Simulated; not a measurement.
# 4 H2O + 1 CH3OH in a periodic box: molecular dynamics, part 3 of 3

The plan is to see how the packed molecules move, order and perhaps react. The start is relaxed first. Runs: 300 steps of 0.75 fs under a Langevin thermostat at 350 K; 200 steps of 0.5 fs under a Nosé-Hoover thermostat at 350 K. The molecules were packed at random to 0.711 g/cm³.

DFT PBE, plane waves, PAW, scalar-relativistic, no spin polarisation. The steps go on from the part before.

### 11 Positions and forces

Positions (Å) and forces (eV/Å):

```xyz
18
Lattice="6.241 0.000 0.000 0.000 6.241 0.000 0.000 0.000 6.241" Properties=species:S:1:pos:R:3:forces:R:3 pbc="T T T" time_fs=16.5 T=125 dE=-0.2737
O     5.934    0.580    1.406   -0.436    0.092   -0.282
H     5.091    0.748    0.934    0.426   -0.115    0.053
H     5.726    0.952    2.298    0.237    0.095   -0.016
O     2.684    1.403    0.233   -0.764   -1.090    0.690
H     1.732    1.281    0.499    0.678    0.028   -0.154
H     2.706    2.234   -0.229    0.047    0.883   -0.488
O     3.468    5.033    5.177   -0.541    0.074    0.214
H     3.361    5.947    5.523   -0.094   -0.091   -0.056
H     4.374    4.983    4.860    0.399    0.047   -0.148
O     5.191    2.043    3.621    0.093   -0.276    0.384
H     5.793    2.801    3.777    0.169    0.148   -0.223
H     4.418    2.391    3.162   -0.203    0.295   -0.087
C     1.595    4.463    2.393    0.174    1.272    0.265
O     0.968    4.207    3.666    0.094   -0.253   -0.098
H     0.805    4.509    1.642   -0.108   -0.069   -0.073
H     1.667    4.350    4.337    0.031    0.100    0.000
H     2.095    5.477    2.404   -0.367   -0.795   -0.012
H     2.339    3.715    2.119    0.165   -0.347    0.030
18
Lattice="6.241 0.000 0.000 0.000 6.241 0.000 0.000 0.000 6.241" Properties=species:S:1:pos:R:3:forces:R:3 pbc="T T T" time_fs=33.5 T=127 dE=-0.2605
O     5.966    0.573    1.354    0.288    0.215    0.237
H     5.198    0.684    0.770   -0.027    0.125    0.157
H     5.761    1.102    2.171   -0.200   -0.215   -0.363
O     2.672    1.363    0.229    1.037   -0.415   -0.343
H     1.842    1.291    0.694   -1.190   -0.170    0.456
H     2.660    2.228   -0.189    0.031    0.368   -0.183
O     3.431    5.031    5.186   -0.312    0.531    0.153
H     3.094    5.909    5.519    0.324   -0.463   -0.183
H     4.300    5.236    4.798   -0.167    0.006    0.050
O     5.203    2.094    3.653   -0.910   -0.715   -0.204
H     5.888    2.744    3.780    1.510    0.932    0.283
H     4.484    2.674    3.369   -0.456   -0.128   -0.132
C     1.587    4.461    2.404    0.229   -1.072   -0.387
O     0.974    4.183    3.669    0.165    0.007    0.099
H     0.810    4.490    1.629   -0.012   -0.157    0.142
H     1.686    4.304    4.337   -0.090    0.110   -0.113
H     2.098    5.402    2.363    0.237    1.000    0.296
H     2.370    3.705    2.152   -0.457    0.040    0.036
18
Lattice="6.241 0.000 0.000 0.000 6.241 0.000 0.000 0.000 6.241" Properties=species:S:1:pos:R:3:forces:R:3 pbc="T T T" time_fs=50.0 T=136 dE=-0.2535
O     6.018    0.597    1.301    1.040   -0.054    0.650
H     5.376    0.648    0.596   -0.711    0.275   -0.196
H     5.692    1.101    2.087   -0.275   -0.027   -0.407
O     2.647    1.298    0.241    0.738    0.977   -0.702
H     1.740    1.154    0.523   -0.994   -0.031    0.379
H     2.658    2.214   -0.148   -0.020   -1.091    0.385
O     3.362    5.047    5.195    0.213    0.328   -0.359
H     2.982    5.863    5.600    0.258    0.082   -0.002
H     4.127    5.397    4.679   -0.545   -0.259    0.328
O     5.232    2.165    3.684    0.889    1.466   -0.372
H     6.051    2.783    3.640   -0.784   -0.876    0.362
H     4.544    2.860    3.593    0.039   -0.623    0.044
C     1.593    4.434    2.404   -0.214    0.981    0.343
O     0.995    4.140    3.683    0.261    0.072    0.103
H     0.776    4.427    1.679    0.003    0.129   -0.172
H     1.657    4.462    4.341   -0.100   -0.280   -0.035
H     2.045    5.467    2.446   -0.250   -0.865   -0.273
H     2.323    3.677    2.132    0.454   -0.203   -0.076
18
Lattice="6.241 0.000 0.000 0.000 6.241 0.000 0.000 0.000 6.241" Properties=species:S:1:pos:R:3:forces:R:3 pbc="T T T" time_fs=66.5 T=175 dE=-0.2899
O     6.094    0.647    1.244    0.777   -0.088    0.363
H     5.450    0.673    0.539   -0.591    0.076   -0.426
H     5.681    1.091    2.010   -0.031    0.261    0.105
O     2.579    1.203    0.261   -0.804    1.526   -0.597
H     1.593    1.149    0.495    1.093    0.129   -0.189
H     2.707    2.087   -0.222   -0.414   -1.692    0.974
O     3.260    5.092    5.201    0.622   -0.663   -0.943
H     3.159    5.913    5.716   -0.352    0.654    0.209
H     3.891    5.323    4.481   -0.380   -0.071    0.557
O     5.295    2.252    3.686   -0.061    0.423    0.320
H     6.039    2.901    3.896   -0.486   -0.337   -0.435
H     4.468    2.749    3.863    0.531   -0.271   -0.136
C     1.594    4.409    2.409   -0.273   -1.366   -0.063
O     1.035    4.097    3.697   -0.084   -0.139    0.029
H     0.777    4.352    1.675    0.101    0.048    0.091
H     1.719    4.344    4.352    0.127    0.226    0.239
H     1.975    5.410    2.425    0.452    0.757   -0.174
H     2.369    3.649    2.132   -0.227    0.527    0.076
18
Lattice="6.241 0.000 0.000 0.000 6.241 0.000 0.000 0.000 6.241" Properties=species:S:1:pos:R:3:forces:R:3 pbc="T T T" time_fs=83.5 T=189 dE=-0.2499
O     6.191    0.724    1.189   -0.130    0.390    0.417
H     5.421    0.777    0.614   -0.172   -0.247   -0.591
H     5.896    1.331    1.899    0.180   -0.037    0.541
O     2.487    1.092    0.288   -0.272    1.734   -0.872
H     1.542    1.086    0.629    0.277   -0.145   -0.242
H     2.545    1.964   -0.222   -0.150   -1.456    0.909
O     3.155    5.124    5.192    0.012    0.383   -0.511
H     2.809    6.002    5.551    0.317   -0.308    0.152
H     3.728    5.378    4.436   -0.231   -0.108    0.431
O     5.360    2.319    3.691   -1.640   -1.979   -0.300
H     5.978    3.037    3.710    1.161    1.586    0.419
H     4.496    2.605    4.036    0.432    0.187   -0.188
C     1.591    4.356    2.421    0.261    1.169   -0.138
O     1.106    4.049    3.730   -0.171    0.181   -0.211
H     0.781    4.241    1.689   -0.059   -0.152    0.139
H     1.704    4.465    4.404    0.206   -0.061   -0.214
H     1.956    5.415    2.296   -0.403   -0.571    0.409
H     2.431    3.730    2.147    0.381   -0.566   -0.148
18
Lattice="6.241 0.000 0.000 0.000 6.241 0.000 0.000 0.000 6.241" Properties=species:S:1:pos:R:3:forces:R:3 pbc="T T T" time_fs=100.0 T=209 dE=-0.2103
O     6.276    0.847    1.180   -1.691    0.411    0.994
H     5.465    0.821    0.636    0.384   -0.114   -0.064
H     5.932    1.306    2.005    0.534   -0.234   -0.368
O     2.381    1.007    0.298    1.035    0.375   -0.394
H     1.469    0.828    0.601   -0.701   -0.042    0.439
H     2.270    1.876   -0.118    0.229   -0.021   -0.129
O     3.029    5.152    5.147    0.512    0.346    0.297
H     2.818    5.957    5.728   -0.367   -0.163   -0.098
H     3.706    5.548    4.580    0.211   -0.251   -0.315
O     5.413    2.347    3.667    0.982    0.493    0.274
H     6.188    3.021    3.919   -1.415   -0.862   -0.578
H     4.553    2.683    3.975    0.451    0.150   -0.053
C     1.613    4.306    2.425    0.335   -0.835   -0.259
O     1.175    4.017    3.752    0.365   -0.134    0.139
H     0.788    4.056    1.747    0.069   -0.077   -0.092
H     1.877    4.414    4.360   -0.350   -0.010   -0.022
H     1.826    5.356    2.325    0.101    0.813   -0.076
H     2.544    3.744    2.122   -0.683    0.156    0.304
```

Reading of run 2. Against a set 350 K the second half averages 194 K, going from 136 to 209 K over that half. The atoms start at rest, and a Nosé-Hoover thermostat can only scale motion that exists, so heating is slow. The conserved energy strays from its start by at most 0.21 meV/atom, 1.1 % of the mean kinetic energy, which is good for a step of 0.5 fs. Over the second half H atoms stand 0.5 Å (root mean square) from where they began, and the farthest move is 1.0 Å.

### 12 Summary of results

The summary covers parts 1 to 3.

| quantity | value |
| --- | --- |
| relaxation of the start | 8 moves, 1.547 eV lower |
| run 1: length | 300 steps of 0.75 fs |
| run 1: temperature, first and last step | 331 and 346 K |
| run 1: temperature, second half | mean 300 K, from 175 to 463 K |
| run 1: potential energy, second half | +36 meV/atom from this run's first step |
| run 1: mean square displacement, second half | H 0.294, C 0.201, O 0.066 Å² |
| run 2: length | 200 steps of 0.5 fs |
| run 2: temperature, first and last step | 0 and 209 K |
| run 2: temperature, second half | mean 194 K, from 136 to 256 K |
| run 2: potential energy, second half | -16 meV/atom from this run's first step |
| run 2: largest change of the conserved energy | 0.21 meV/atom |
| run 2: mean square displacement, second half | H 0.247, O 0.090, C 0.012 Å² |

**Reading.** Mean temperatures of the second halves: 300 K, 194 K. In the last run: over the second half H atoms stand 0.5 Å (root mean square) from where they began, and the farthest move is 1.0 Å. A run of 100 fs with 18 atoms shows the motion but fixes no equilibrium value. The nuclei move classically, without zero-point motion, which matters most for hydrogen. The settings are cheap ones for dynamics (low accuracy level or one k-point).

Wall-clock times with 18 atoms in the input: PBE relaxation, 14 s; PBE dynamics run (2 runs), 2.9 to 5.5 min each. They ran on one thread of Arm Neoverse V1. Launch command: `dft run input.yaml --threads 1 --pin off --max-ram 3072MiB --backend cpu --events-out ev --progress --plain --runs-dir out`. The times give a sense of scale, and aren't a controlled comparison. The hosts were shared, so the times are rough. The program was a development build.
